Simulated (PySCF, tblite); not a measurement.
# C3H11BNP: geometry, infrared bands and NMR shifts

Wanted: the infrared bands and NMR shifts of C3H11BNP (`[PH3+][B@H-]1CCCN1`), by calculation.

Computed with tblite 0.8.0 and PySCF 2.14.0, with density-fitted response routines of our own, on a single molecule in the gas phase. Atoms count from 0, in the outputs and in this text.

**1. The starting structure**

17 atoms, charge 0, multiplicity 1; geometry from: force field or distance geometry start.

Bonds of the start (Å): P0–B1 1.91, B1–C2 1.60, C2–C3 1.53, C3–C4 1.51, C4–N5 1.46, N5–B1 1.53, P0–H6 1.40, P0–H7 1.41, P0–H8 1.41, B1–H9 1.19, C2–H10 1.11, C2–H11 1.11, C3–H12 1.13, C3–H13 1.11, C4–H14 1.12, C4–H15 1.12, N5–H16 1.04.

**2. Optimising the geometry with GFN2-xTB**

The job: settings as JSON, then the geometry in Å.

```
{"job": {"kind": "relax", "xc": "GFN2-xTB", "basis": "xTB"}, "charge": 0, "multiplicity": 1}
P      2.261400    -0.020200     0.448400
B      0.642700    -0.388600    -0.502200
C     -0.446500    -1.032700     0.478900
C     -1.686300    -0.173600     0.220900
C     -1.172000     1.153000    -0.279400
N      0.052600     0.916600    -1.046000
H      2.740600    -1.197900     1.031400
H      3.217000     0.499400    -0.441600
H      1.997300     0.930000     1.455500
H      0.885800    -1.149600    -1.380900
H     -0.652500    -2.094600     0.217900
H     -0.154500    -0.958100     1.543700
H     -2.287700    -0.050300     1.168200
H     -2.316500    -0.659100    -0.552500
H     -1.941100     1.662600    -0.917900
H     -0.943400     1.823700     0.584800
H     -0.204000     0.751500    -2.039200
```

Launch:

```
> OMP_NUM_THREADS=1 python probes_run.py task.json out
```

This one command runs all jobs of the session in turn.

Log:

```text
step      E/eV     max force
  0    -508.05096    1.606
  1    -508.20408    0.864
  2    -508.31973    0.776
  3    -508.44091    0.857
  4    -508.52170    0.605
  5    -508.56036    0.445
  6    -508.58796    0.388
  7    -508.61785    0.416
  8    -508.64497    0.370
  9    -508.66746    0.353
 10    -508.68616    0.293
 11    -508.70193    0.322
 12    -508.71953    0.379
 13    -508.76076    1.081
 14    -508.65815    4.141
 15    -508.81620    0.929
 16    -508.85837    0.777
 17    -508.96064    2.009
 18    -509.02899    0.891
 19    -509.07547    0.583
 20    -509.10241    0.453
 21    -509.14866    0.322
 22    -509.16540    0.375
 23    -509.18050    0.360
 24    -509.19260    0.268
 25    -509.20076    0.221
 26    -509.20785    0.217
 27    -509.21623    0.250
 28    -509.22761    0.242
 29    -509.23897    0.276
 30    -509.24942    0.305
 31    -509.25917    0.263
 32    -509.26960    0.221
 33    -509.27998    0.262
 34    -509.28834    0.252
 35    -509.29442    0.190
 36    -509.29946    0.178
 37    -509.30398    0.177
 38    -509.30774    0.182
 39    -509.31097    0.173
 40    -509.31420    0.152
 41    -509.31752    0.146
 42    -509.32036    0.140
 43    -509.32243    0.115
 44    -509.32403    0.093
 45    -509.32527    0.068
 46    -509.32613    0.078
 47    -509.32685    0.076
 48    -509.32760    0.070
 49    -509.32841    0.077
 50    -509.32917    0.061
 51    -509.32979    0.057
 52    -509.33029    0.054
 53    -509.33077    0.053
 54    -509.33123    0.051
 55    -509.33164    0.054
 56    -509.33199    0.052
 57    -509.33225    0.029
 58    -509.33241    0.029
 59    -509.33252    0.025
 60    -509.33262    0.030
 61    -509.33273    0.024
 62    -509.33283    0.021
 63    -509.33292    0.026
 64    -509.33303    0.032
 65    -509.33320    0.038
 66    -509.33349    0.042
 67    -509.33395    0.041
 68    -509.33450    0.052
 69    -509.33507    0.051
 70    -509.33571    0.059
 71    -509.33641    0.059
 72    -509.33704    0.063
 73    -509.33754    0.077
 74    -509.33800    0.075
 75    -509.33850    0.062
 76    -509.33905    0.054
 77    -509.33950    0.043
 78    -509.33977    0.040
 79    -509.33997    0.033
 80    -509.34021    0.035
 81    -509.34052    0.049
 82    -509.34081    0.045
 83    -509.34108    0.051
 84    -509.34137    0.054
 85    -509.34184    0.054
 86    -509.34273    0.080
 87    -509.34442    0.120
 88    -509.34556    0.155
 89    -509.34852    0.150
 90    -509.35101    0.113
 91    -509.35317    0.255
 92    -509.35346    0.129
 93    -509.35622    0.064
 94    -509.35734    0.085
 95    -509.35857    0.080
 96    -509.36058    0.083
 97    -509.36126    0.065
 98    -509.36272    0.094
 99    -509.36376    0.096
100    -509.36449    0.067
101    -509.36509    0.053
102    -509.36560    0.056
103    -509.36619    0.067
104    -509.36688    0.066
105    -509.36749    0.041
106    -509.36782    0.044
107    -509.36804    0.055
108    -509.36820    0.031
109    -509.36835    0.019
110    -509.36842    0.015
111    -509.36846    0.015
112    -509.36850    0.016
113    -509.36854    0.015
114    -509.36859    0.013
115    -509.36862    0.016
116    -509.36867    0.017
117    -509.36873    0.019
118    -509.36882    0.023
119    -509.36893    0.024
120    -509.36906    0.030
121    -509.36920    0.035
122    -509.36941    0.037
123    -509.36980    0.053
124    -509.37049    0.079
125    -509.37147    0.083
126    -509.37300    0.078
127    -509.37428    0.115
128    -509.35917    0.640
129    -509.37540    0.063
130    -509.37586    0.049
131    -509.37692    0.100
132    -509.37725    0.066
133    -509.37767    0.031
134    -509.37837    0.046
135    -509.37910    0.086
136    -509.37973    0.095
137    -509.38056    0.082
138    -509.38094    0.061
139    -509.38117    0.129
140    -509.38185    0.046
141    -509.38227    0.038
142    -509.38321    0.163
143    -509.38378    0.038
144    -509.38431    0.036
145    -509.37798    0.544
146    -509.38498    0.033
147    -509.38536    0.021
148    -509.37960    0.524
149    -509.38581    0.019
150    -509.38620    0.025
151    -509.38039    0.538
152    -509.38665    0.028
153    -509.38702    0.038
154    -509.38076    0.557
155    -509.38749    0.043
156    -509.38787    0.053
157    -509.38163    0.561
158    -509.38841    0.058
159    -509.38883    0.068
160    -509.38303    0.558
161    -509.38952    0.070
162    -509.39001    0.081
163    -509.38495    0.546
164    -509.39093    0.083
165    -509.39155    0.093
166    -509.38753    0.525
167    -509.39283    0.091
168    -509.39361    0.101
169    -509.39093    0.491
170    -509.39540    0.093
171    -509.39638    0.101
172    -509.39520    0.442
173    -509.39885    0.083
174    -509.40003    0.088
175    -509.39998    0.389
176    -509.40304    0.058
177    -509.40428    0.058
178    -509.40397    0.345
179    -509.40697    0.051
180    -509.40800    0.037
181    -509.40541    0.401
182    -509.40951    0.037
183    -509.41017    0.036
184    -509.40951    0.252
185    -509.41114    0.032
186    -509.41143    0.028
187    -509.41182    0.069
188    -509.41197    0.035
189    -509.41217    0.031
190    -509.41227    0.031
191    -509.41244    0.027
192    -509.41256    0.021
193    -509.41269    0.023
194    -509.41281    0.023
195    -509.41292    0.022
196    -509.41300    0.021
197    -509.41308    0.028
198    -509.41315    0.018
199    -509.41323    0.027
200    -509.41328    0.015
201    -509.41333    0.018
202    -509.41338    0.018
203    -509.41343    0.020
204    -509.41349    0.022
205    -509.41357    0.023
206    -509.41366    0.025
207    -509.41380    0.026
208    -509.41399    0.027
209    -509.41422    0.030
210    -509.41442    0.036
211    -509.41452    0.095
212    -509.41478    0.032
213    -509.41498    0.027
214    -509.41525    0.025
215    -509.41536    0.017
216    -509.41546    0.025
217    -509.41553    0.037
218    -509.41558    0.029
219    -509.41562    0.016
220    -509.41564    0.008
```

Along the way: (not every step is listed) (the energy doesn't fall at every step)

| step | energy from step 0 (eV) | largest force (eV/Å) |
| --- | --- | --- |
| 0 | 0.0000 | 1.6058 |
| 1 | -0.1531 | 0.8639 |
| 2 | -0.2688 | 0.7762 |
| 3 | -0.3899 | 0.8572 |
| 4 | -0.4707 | 0.6048 |
| 5 | -0.5094 | 0.4455 |
| 6 | -0.5370 | 0.3884 |
| 7 | -0.5669 | 0.4162 |
| 8 | -0.5940 | 0.3699 |
| 28 | -1.1767 | 0.2420 |
| 48 | -1.2766 | 0.0698 |
| 68 | -1.2835 | 0.0519 |
| 88 | -1.2946 | 0.1547 |
| 108 | -1.3172 | 0.0312 |
| 128 | -1.3082 | 0.6402 |
| 148 | -1.3286 | 0.5242 |
| 168 | -1.3427 | 0.1010 |
| 188 | -1.3610 | 0.0347 |
| 208 | -1.3630 | 0.0268 |
| 215 | -1.3644 | 0.0173 |
| 216 | -1.3645 | 0.0253 |
| 217 | -1.3646 | 0.0372 |
| 218 | -1.3646 | 0.0287 |
| 219 | -1.3647 | 0.0159 |
| 220 | -1.3647 | 0.0083 |

Distances of close pairs at the start and the end, largest changes first:

| bond | before (Å) | after (Å) | change (Å) |
| --- | --- | --- | --- |
| P0–B1 | 1.913 | 4.055 | +2.142 |
| B1–N5 | 1.532 | 1.377 | -0.155 |
| C3–H12 | 1.129 | 1.089 | -0.039 |
| N5–H16 | 1.039 | 1.008 | -0.031 |
| C4–H14 | 1.122 | 1.095 | -0.027 |
| C3–C4 | 1.508 | 1.533 | +0.025 |
| C2–H10 | 1.113 | 1.089 | -0.024 |
| P0–H8 | 1.410 | 1.387 | -0.023 |

The end geometry stands in the next job.

**3. Vibrational analysis with GFN2-xTB**

The job: settings as JSON, then the geometry in Å.

```
{"job": {"kind": "ir", "xc": "GFN2-xTB", "basis": "xTB"}, "charge": 0, "multiplicity": 1}
P      2.456243     1.212606     0.906606
B     -0.132212    -1.075546    -1.216733
C     -0.720172    -1.348934     0.237989
C     -1.529985    -0.072129     0.523273
C     -0.909034     1.009676    -0.367946
N     -0.297824     0.270495    -1.456167
H      2.245381     0.245904    -0.063246
H      3.729647     0.739257     1.187387
H      1.887371     0.427467     1.897917
H      0.380337    -1.813705    -1.961927
H     -1.336575    -2.239718     0.350417
H      0.094424    -1.444309     0.961165
H     -1.517546     0.217287     1.573427
H     -2.568121    -0.229942     0.226899
H     -1.652583     1.722132    -0.739194
H     -0.138451     1.577136     0.179797
H      0.002102     0.814351    -2.249575
```

Log:

```text
mode    cm-1     km/mol
  1      36.4      0.15
  2      57.1      1.55
  3      77.5      6.17
  4      81.7      9.11
  5     116.4     13.07
  6     150.0     11.62
  7     173.4      5.30
  8     299.7      0.15
  9     550.0     13.97
 10     615.3     13.93
 11     667.7      6.83
 12     721.7     81.87
 13     810.4     46.09
 14     847.1      5.15
 15     872.3     27.84
 16     962.2      1.13
 17     973.7      8.51
 18     995.7      6.30
 19    1046.0     14.26
 20    1113.6     21.99
 21    1133.9      8.12
 22    1147.0      9.13
 23    1151.6      5.45
 24    1155.6      8.50
 25    1167.3     13.02
 26    1208.3      0.72
 27    1235.4     27.35
 28    1267.3     16.56
 29    1297.5     19.89
 30    1318.4      5.93
 31    1445.1    103.98
 32    1481.2      5.34
 33    1485.4      9.92
 34    1498.2      2.00
 35    2286.7     69.67
 36    2388.7    159.27
 37    2397.9    114.94
 38    2661.2    177.71
 39    2826.0    126.64
 40    2932.4     57.18
 41    2950.3     39.47
 42    2981.8     84.32
 43    2999.4     46.95
 44    3009.5     62.56
 45    3464.1      3.45
```

Which atoms move in the most intense modes:

| cm⁻¹ | km/mol | atoms |
| --- | --- | --- |
| 722 | 81.9 | H9 33 %, H16 27 %, B1 11 % |
| 1445 | 104.0 | N5 37 %, B1 28 % |
| 2287 | 69.7 | H7 36 %, H8 35 %, H6 27 % |
| 2389 | 159.3 | H7 59 %, H8 32 % |
| 2398 | 114.9 | H6 64 %, H8 31 % |
| 2661 | 177.7 | H9 91 % |
| 2826 | 126.6 | H15 91 % |
| 2982 | 84.3 | H13 76 % |

The optimised geometry no longer has the bonds of the starting formula, so what follows describes that rearranged structure.

**4. Shielding tensors: PBE0/pcSseg-1**

The job, as its differences from that of step 3:

```diff
@@ -1,2 +1,2 @@
-{"job": {"kind": "ir", "xc": "GFN2-xTB", "basis": "xTB"}, "charge": 0, "multiplicity": 1}
+{"job": {"kind": "nmr", "xc": "PBE0", "basis": "pcSseg-1"}, "charge": 0, "multiplicity": 1}
 P      2.456243     1.212606     0.906606
```

With the program's defaults for keys left out, this is: GIAO PBE0/pcSseg-1 NMR shielding, non-relativistic, gas phase.

Log:

```text
coarse grid: 13856 points
cycle   1  E = -541.4146311141  dE =  4.402e-01  |g| = 4.100e-01  |ddm| = 3.410e+00
cycle   2  E = -541.4040800512  dE =  1.055e-02  |g| = 4.760e-01  |ddm| = 8.110e-01
cycle   3  E = -541.4597948733  dE = -5.571e-02  |g| = 5.129e-02  |ddm| = 4.459e-01
cycle   4  E = -541.4602390451  dE = -4.442e-04  |g| = 2.672e-02  |ddm| = 5.794e-02
cycle   5  E = -541.4603931744  dE = -1.541e-04  |g| = 7.049e-03  |ddm| = 2.268e-02
cycle   6  E = -541.4604035853  dE = -1.041e-05  |g| = 1.644e-03  |ddm| = 6.566e-03
cycle   7  E = -541.4604041845  dE = -5.992e-07  |g| = 2.156e-04  |ddm| = 1.718e-03
final grid: 126848 points
cycle   8  E = -541.4930837627  dE = -3.916e-05  |g| = 8.043e-03  |ddm| = 3.067e-02
cycle   9  E = -541.4930732510  dE =  1.051e-05  |g| = 1.064e-02  |ddm| = 1.575e-02
cycle  10  E = -541.4930999228  dE = -2.667e-05  |g| = 9.654e-04  |ddm| = 8.456e-03
cycle  11  E = -541.4931001249  dE = -2.021e-07  |g| = 2.896e-04  |ddm| = 9.258e-04
cycle  12  E = -541.4931001424  dE = -1.747e-08  |g| = 5.288e-05  |ddm| = 2.412e-04
cycle  13  E = -541.4931001430  dE = -6.277e-10  |g| = 1.585e-05  |ddm| = 7.306e-05
converged SCF energy = -541.4931001430

GIAO shielding tensors (ppm)
atom      isotropic    diamagn.    paramagn.     s11        s22        s33       span
  0 P      609.961     967.496    -357.536    560.078    627.404    642.400     82.322
  1 B       59.530     194.717    -135.187     30.034     35.776    112.781     82.747
  2 C      164.994     251.876     -86.882    153.612    164.049    177.320     23.708
  3 C      159.921     249.783     -89.863    136.950    168.433    174.380     37.431
  4 C      132.922     247.526    -114.604    103.237    132.220    163.308     60.071
  5 N      125.905     321.405    -195.499     15.757    167.634    194.324    178.567
  6 H       30.168      32.329      -2.161     24.109     28.466     37.928     13.820
  7 H       30.323      29.667       0.657     25.642     26.187     39.141     13.499
  8 H       30.339      31.845      -1.507     24.452     29.576     36.989     12.537
  9 H       26.608      30.361      -3.753     25.695     26.641     27.488      1.793
 10 H       30.373      30.651      -0.278     25.487     28.239     37.392     11.905
 11 H       30.774      32.802      -2.028     26.364     29.420     36.538     10.173
 12 H       29.806      31.549      -1.743     26.586     27.185     35.649      9.063
 13 H       30.036      30.567      -0.532     24.296     28.303     37.509     13.213
 14 H       28.268      29.727      -1.459     24.054     26.517     34.235     10.182
 15 H       28.048      31.913      -3.865     23.597     26.524     34.023     10.426
 16 H       27.107      31.747      -4.640     22.430     25.068     33.825     11.395
```

Run time: 61 s. Hardware: 1 thread of Intel Xeon at 2.50GHz, shared host; peak memory 0.75 GiB.

The references, computed at this level on geometries of the same kind, shield at (ppm): 1H TMS 31.72, 13C TMS 186.9, 15N NH3 267.7, 31P H3PO4 318.4, 11B BF3·OEt2 100.1. Their shielding less the atom's gives the shift. The references are single molecules in the gas phase, so shifts against H2O, NH3, PH3, H3PO4 or CFCl3 are not on the usual liquid scales and can be off by tens of ppm. Each atom is listed at this fixed geometry, with no averaging over motion; a spectrum would average atoms that exchange fast.

| atoms | σ (ppm) | δ (ppm) |
| --- | --- | --- |
| C4 | 132.9 | 54.0 |
| C3 | 159.9 | 27.0 |
| C2 | 165.0 | 21.9 |
| H9 | 26.61 | 5.11 |
| H16 | 27.11 | 4.61 |
| H15 | 28.05 | 3.67 |
| H14 | 28.27 | 3.45 |
| H12 | 29.81 | 1.91 |
| H13 | 30.04 | 1.68 |
| H6 | 30.17 | 1.55 |
| H7 | 30.32 | 1.39 |
| H8 | 30.34 | 1.38 |
| H10 | 30.37 | 1.34 |
| H11 | 30.77 | 0.94 |
| P0 | 610.0 | -291.6 |
| B1 | 59.5 | 40.5 |
| N5 | 125.9 | 141.8 |

Charges from the same density, by scheme (e):

| atoms | Mulliken | IAO | Hirshfeld | ESP fit |
| --- | --- | --- | --- | --- |
| P0 | -0.14 | 0.02 | 0.04 | -0.29 |
| B1 | 0.35 | 0.09 | 0.12 | 0.07 |
| C2 | -0.46 | -0.41 | -0.15 | 0.00 |
| C3 | -0.25 | -0.26 | -0.07 | -0.18 |
| C4 | -0.04 | -0.15 | -0.02 | 0.29 |
| N5 | -0.51 | -0.36 | -0.16 | -0.41 |

Mayer bond orders: P0–B1 0.00, B1–C2 0.94, C2–C3 1.06, C3–C4 1.04, C4–N5 0.96, N5–B1 1.33.

Ring of atoms B1, C2, C3, C4, N5: NICS(0) -4.1, NICS(1) -3.3, NICS(1)zz -6.4 ppm (means of both faces).

**5. Summary of results**

```
                                   quantity                                                                 value
  strongest single infrared mode (GFN2-xTB)                                                 2661 cm⁻¹, 178 km/mol
               zero-point energy (GFN2-xTB)                                                         85.9 kcal/mol
     13C shifts against TMS (PBE0/pcSseg-1)                                                  54.0, 27.0, 21.9 ppm
      1H shifts against TMS (PBE0/pcSseg-1)  5.11, 4.61, 3.67, 3.45, 1.91, 1.68, 1.55, 1.39, 1.38, 1.34, 0.94 ppm
   31P shifts against H3PO4 (PBE0/pcSseg-1)                                                            -291.6 ppm
11B shifts against BF3·OEt2 (PBE0/pcSseg-1)                                                              40.5 ppm
     15N shifts against NH3 (PBE0/pcSseg-1)                                                             141.8 ppm
```

What this shows: The optimisation took 220 steps and gained 1.365 eV; among the close pairs (by a distance rule), P0–B1 changed most, from 1.913 to 4.055 Å. All 45 modes are real, so the xTB geometry is a minimum. The strongest single mode, at 2661 cm⁻¹, moves mainly H9. Unscaled tight-binding wavenumbers are off by several per cent, some by more. Its intensities can rank the bands wrongly. The structure rearranged or came apart on optimisation; the results belong to the end geometry, not to the formula as drawn. Shifts at one fixed geometry are not the observed spectrum, which averages over the motion. At PBE0/pcSseg-1: The largest span, 179 ppm, is at N5, where the paramagnetic term is -195 ppm.
